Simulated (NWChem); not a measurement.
# One shape, several levels: CH8O2Si2 (SMILES C[SiH](O)[SiH2]O)

We compute a comparison of 3 runs (HF/def2-SVP, B2PLYP/6-31G, PBE0/def2-SVP) of CH8O2Si2. 

Program for the calculation: NWChem 7.3.0.

## 1. The structure to begin with

CH8O2Si2: 13 atoms, total charge 0, spin state singlet. SMILES: `C[SiH](O)[SiH2]O`. The shape is that of a PBE0-D4/def2-TZVP optimisation. This is one conformer, not always the lowest.

Bond lengths: C1–Si2 1.861 Å, Si2–O3 1.656 Å, Si2–Si4 2.354 Å, Si4–O5 1.667 Å, C1–H6 1.093 Å, C1–H7 1.092 Å, C1–H8 1.093 Å, Si2–H9 1.494 Å, O3–H10 0.961 Å, Si4–H11 1.495 Å, Si4–H12 1.493 Å, O5–H13 0.958 Å. Some angles: C1–Si2–O3 108.8°, C1–Si2–Si4 114.6°, O3–Si2–Si4 104.3°, Si2–Si4–O5 100.3°, C1–Si2–H9 108.7°, O3–Si2–H9 110.6°, Si4–Si2–H9 109.7°, Si2–C1–H6 110.2°, Si2–C1–H7 111.2°, Si2–C1–H8 110.6°.

## 2. Energy and forces at HF/def2-SVP (run 1)

The input, test.nw:

```
echo
start test
title "CH8O2Si2"
memory total 2200 mb
geometry noautosym nocenter noautoz
  C       -1.788000       0.227500       1.178600
  Si      -0.515900       0.705300      -0.093200
  O        0.554700       1.765400       0.593200
  Si       0.829900      -1.072200      -0.847900
  O        2.310400      -0.310500      -0.930100
  H       -2.300300       1.117600       1.552800
  H       -1.326800      -0.284900       2.025300
  H       -2.539800      -0.434800       0.740800
  H       -1.212200       1.338500      -1.253100
  H        1.459000       1.679300       0.279300
  H        0.892900      -2.227500       0.098200
  H        0.450300      -1.640100      -2.175500
  H        3.071100      -0.824900      -1.203400
end
basis "ao basis" spherical bse
  * library def2-SVP
end
scf
  thresh 1e-08
  maxiter 80
  print medium
end
task scf gradient
```

The run is started by

```bash
nwchem test.nw > test.out
```

Output:

```text
[...]
  functions       =   118
[...]
  wavefunction    = RHF
[...]
         Total SCF energy =   -769.872189148427
      One-electron energy =  -1672.555319839468
      Two-electron energy =    597.807743105499
 Nuclear repulsion energy =    304.875387585542
        Time for solution =     20.7s
[...]
                         RHF ENERGY GRADIENTS
    atom               coordinates                        gradient
                 x          y          z           x          y          z
   1 C      -3.378830   0.429913   2.227231    0.004041   0.001667  -0.002480
   2 Si     -0.974910   1.332824  -0.176122    0.004077  -0.003873   0.004936
   3 O       1.048231   3.336122   1.120985   -0.018501   0.001269   0.005438
   4 Si      1.568284  -2.026164  -1.602299    0.002820   0.005307   0.000937
   5 O       4.366023  -0.586760  -1.757634   -0.015235   0.009410   0.005320
   6 H      -4.346937   2.111958   2.934367   -0.000179   0.000576  -0.000282
   7 H      -2.507288  -0.538383   3.827262    0.000412  -0.000259  -0.000327
   8 H      -4.799526  -0.821653   1.399909    0.000358   0.000072  -0.000703
   9 H      -2.290726   2.529398  -2.368016   -0.001353   0.001424  -0.001637
  10 H       2.757110   3.173417   0.527800    0.013895  -0.003149  -0.006188
  11 H       1.687336  -4.209365   0.185571   -0.000138  -0.001872   0.001531
[...]
```

Wall time 26 s (1 thread of Intel Xeon Platinum 8375C at 2.90GHz (Ice Lake), shared host); peak memory 0.1 GiB.

## 3. The energy at B2PLYP/6-31G (run 2)

The input, struct.nw:

```
start struct
title "CH8O2Si2 B2PLYP"
memory stack 880 mb heap 220 mb global 1100 mb
geometry units angstrom noautosym nocenter noautoz
 C       -1.788000       0.227500       1.178600
 Si      -0.515900       0.705300      -0.093200
 O        0.554700       1.765400       0.593200
 Si       0.829900      -1.072200      -0.847900
 O        2.310400      -0.310500      -0.930100
 H       -2.300300       1.117600       1.552800
 H       -1.326800      -0.284900       2.025300
 H       -2.539800      -0.434800       0.740800
 H       -1.212200       1.338500      -1.253100
 H        1.459000       1.679300       0.279300
 H        0.892900      -2.227500       0.098200
 H        0.450300      -1.640100      -2.175500
 H        3.071100      -0.824900      -1.203400
end
basis spherical bse
 C library 6-31G
 Si library 6-31G
 O library 6-31G
 H library 6-31G
end
dft
 xc hfexch 0.53 becke88 0.47 lyp 0.73 mp2 0.27
 dftmp2 semidirect
 grid xfine
 convergence energy 1e-08
 iterations 100
 mulliken
 print low
end
mp2
 freeze core 13
end
task dft energy
```

The run is started by

```bash
nwchem struct.nw > struct.out
```

Output:

```text
[...]
 d= 0,ls=0.0,diis     1   -771.4569138116 -1.08D+03  1.88D-02  7.91D-01     4.8
[...]
 d= 0,ls=0.0,diis    10   -771.5567496305 -5.55D-10  5.54D-07  8.61D-10    39.0
         Total DFT energy =     -771.556749630485
      One electron energy =    -1672.426329492482
           Coulomb energy =      662.896413033788
    Exchange-Corr. energy =      -66.902220757333
 Nuclear repulsion energy =      304.875387585542
[...]
      Total Density - Mulliken Population Analysis
     ---------------------------------------------
    Atom       Charge   Shell Charges
 -----------   ------   -------------------------------------------------------
    1 C    6     6.79   2.00  0.64  2.12  0.76  1.27
    2 Si  14    13.06   2.00  2.00  5.97  0.98  1.77  0.19  0.15
    3 O    8     8.86   2.00  0.89  2.93  1.01  2.04
    4 Si  14    13.27   2.00  2.00  5.97  1.01  1.84  0.22  0.24
    5 O    8     8.89   2.00  0.88  2.93  1.01  2.07
    6 H    1     0.80   0.52  0.28
    7 H    1     0.82   0.52  0.30
    8 H    1     0.84   0.52  0.31
    9 H    1     1.18   0.51  0.66
   10 H    1     0.57   0.49  0.09
[...]
  Basis functions       =     69
[...]
```

It took 42 s on 1 thread of Intel Xeon Platinum 8375C at 2.90GHz (Ice Lake), shared host; peak memory 0.2 GiB.

## 4. Energy and forces at PBE0/def2-SVP (run 3)

The input, mol.xyz:

```xyz
13
CH8O2Si2
C     -1.788000     0.227500     1.178600
Si    -0.515900     0.705300    -0.093200
O      0.554700     1.765400     0.593200
Si     0.829900    -1.072200    -0.847900
O      2.310400    -0.310500    -0.930100
H     -2.300300     1.117600     1.552800
H     -1.326800    -0.284900     2.025300
H     -2.539800    -0.434800     0.740800
H     -1.212200     1.338500    -1.253100
H      1.459000     1.679300     0.279300
H      0.892900    -2.227500     0.098200
H      0.450300    -1.640100    -2.175500
H      3.071100    -0.824900    -1.203400
```

The input, mol.nw:

```
start mol
title "CH8O2Si2"
memory stack 880 mb heap 220 mb global 1100 mb
charge 0

geometry units angstroms noautosym nocenter noautoz
 load mol.xyz
end

basis "ao basis" spherical bse
 * library def2-SVP
end

dft
 xc pbe0
 mult 1
 grid fine
 convergence energy 1e-08
 maxiter 100
 mulliken
end

task dft gradient
```

The run is started by

```bash
nwchem mol.nw > mol.out
```

Output:

```text
[...]
          Wavefunction type:  closed shell.
          No. of atoms     :    13
          No. of electrons :    58
[...]
          Charge           :     0
          Spin multiplicity:     1
[...]
          AO basis - number of functions:   118
[...]
              XC Information
              --------------
                         PBE0 Method XC Functional
                     Hartree-Fock (Exact) Exchange  0.250
          PerdewBurkeErnzerhof Exchange Functional  0.750
            Perdew 1991 LDA Correlation Functional  1.000 local
           PerdewBurkeErnz. Correlation Functional  1.000 non-local
[...]
 d= 0,ls=0.0,diis     1   -771.5466467736 -1.08D+03  1.31D-02  8.97D-01     3.9
[...]
 d= 0,ls=0.0,diis    10   -771.6466883455 -2.22D-09  2.12D-07  1.22D-09    31.7
         Total DFT energy =     -771.646688345547
      One electron energy =    -1673.170731912772
           Coulomb energy =      663.730258434389
    Exchange-Corr. energy =      -67.081602452707
 Nuclear repulsion energy =      304.875387585542
[...]
      Total Density - Mulliken Population Analysis
     ---------------------------------------------
    Atom       Charge   Shell Charges
 -----------   ------   -------------------------------------------------------
    1 C    6     6.35   1.99  0.88  0.27  2.13  1.06  0.02
    2 Si  14    13.55   2.00  1.98  1.02  0.17  5.93  1.27  0.85  0.33
    3 O    8     8.41   1.99  1.07  0.65  2.88  1.81  0.01
    4 Si  14    13.60   2.00  1.98  1.05  0.16  5.93  1.28  0.94  0.27
    5 O    8     8.44   1.99  1.06  0.66  2.88  1.84  0.01
    6 H    1     0.92   0.72  0.17  0.03
    7 H    1     0.92   0.73  0.17  0.03
    8 H    1     0.93   0.73  0.17  0.03
    9 H    1     1.10   0.74  0.36  0.01
   10 H    1     0.80   0.67  0.06  0.07
[...]
  wavefunction    = closed shell
[...]
```

Wall time 39 s (1 thread of Intel Xeon Platinum 8375C at 2.90GHz (Ice Lake), shared host); peak memory 0.13 GiB.

## 5. Overview of the runs

```csv
run,level,task,iteration cap,energy (Eh),dipole moment (D),HOMO energy (eV),LUMO energy (eV),wall time
1,HF/def2-SVP,gradient,80,-769.872189,2.34,-10.47,3.22,26 s
2,B2PLYP/6-31G,energy,100,-771.706377,–,–,–,42 s
3,PBE0/def2-SVP,gradient,100,-771.646688,1.97,-7.48,-0.14,39 s
```

## 6. What came out

| quantity | value |
| --- | --- |
| run 3: total energy | -771.64669 Eh |
| run 3: dipole moment | 1.97 D |
| run 3: HOMO energy | -7.48 eV |
| run 3: LUMO energy | -0.14 eV |
| run 3: HOMO–LUMO gap | 7.35 eV |
| run 3: largest force on an atom | 0.544 eV/Å |

**Reading.** Totals of different functionals can't be ranked against each other. All runs together took 1.8 min, the longest 42 s.
